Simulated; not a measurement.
Predict the output of the script below (unnamed code through its Python package).

Script `h3inns_energy.py`:
```python
"""Single point of H3InNS."""

from pathlib import Path
import json

import dft as az

molecule = (
    az.Crystal.molecule()
    .atom("N", (0.2282, -0.5607, -1.4584))
    .atom("In", (-0.7181, 1.3001, -0.1814))
    .atom("S", (-0.0519, 1.1225, 1.713))
    .atom("H", (-0.5601, -0.8979, -0.9503))
    .atom("H", (1.0366, -0.7638, -0.9383))
    .atom("H", (0.1075, -0.2641, 1.7692))
)

base = molecule.calculation()
base = base.basis(gaussian="def2-SVP")
base = base.functional("b3lyp")
base = base.spin("collinear", total=1).orbitals()
result = base.run(threads=1, backend="cpu", runs_dir="runs")
summary = result.report

print("reference energy %16.6f eV" % summary["reference_energy_ev"])
print("total energy     %16.6f eV" % summary["free_energy_ev"])
print("occupied orbitals outside the frozen core (up, down):", summary["n_occupied"], " frozen:", summary["n_frozen"], " virtual:", summary["n_virtual"])

field = summary["mean_field"]
print("<S^2> =", round(abs(field["state"]["spin_squared"]), 4), " all-electron relativity setting:", field["relativity"])
print("passes:", field["passes"])
if "symmetry" in field:
    print("occupied orbitals by irrep:", field["symmetry"]["occupied"])

lines = Path(summary["orbitals_path"]).read_text().splitlines()
field_of = lambda key: [line.split("=")[1].strip() for line in lines if line.startswith(key)]
orbitals = [(27.211386 * float(e), s, float(n)) for e, s, n in zip(field_of("Ene="), field_of("Spin="), field_of("Occup="))]
homo = max(e for e, _, n in orbitals if n > 0.5)
lumo = min(e for e, _, n in orbitals if n < 0.5)
print(f"HOMO {homo:.3f} eV, LUMO {lumo:.3f} eV, gap {lumo - homo:.3f} eV")
with open("h3inns.json", "w") as handle:
    json.dump({k: summary[k] for k in ("free_energy_ev", "reference_energy_ev", "n_occupied", "n_virtual")}, handle, indent=1)
```

```console
$ python h3inns_energy.py
reference energy    -17543.177699 eV
total energy        -17543.177699 eV
occupied orbitals outside the frozen core (up, down): [24, 23]  frozen: 0  virtual: [49, 50]
<S^2> = 0.7644  all-electron relativity setting: none
passes: {'evaluations': 19, 'products': 16}
occupied orbitals by irrep: [{'A': 24}, {'A': 23}]
HOMO -5.755 eV, LUMO -3.539 eV, gap 2.216 eV
```

File `h3inns.json` afterwards:
```json
{
 "free_energy_ev": -17543.177699385607,
 "reference_energy_ev": -17543.177699385607,
 "n_occupied": [
  24,
  23
 ],
 "n_virtual": [
  49,
  50
 ]
}
```

Notes:
- Total energies depend on the basis set; only differences at equal settings carry meaning.
- The geometry is a force-field or estimated start, not a minimum of this method, and the basis set is short of its limit.
- def2 sets replace the cores of elements past krypton by effective core potentials.
- The run takes the species as open-shell (spin multiplicity 2), which needn't be its ground state.
- b3lyp holds the VWN-RPA fit, as in Gaussian; the form of ORCA and Turbomole is b3lyp5.
- Levels such as HOMO and LUMO are orbital energies: with these approximate functionals they aren't the ionisation energy and electron affinity, and their gap isn't the fundamental gap.
- The whole script took 3.9 s on 1 thread of Arm Neoverse V2, on a shared host, peak memory 0.25 GiB.
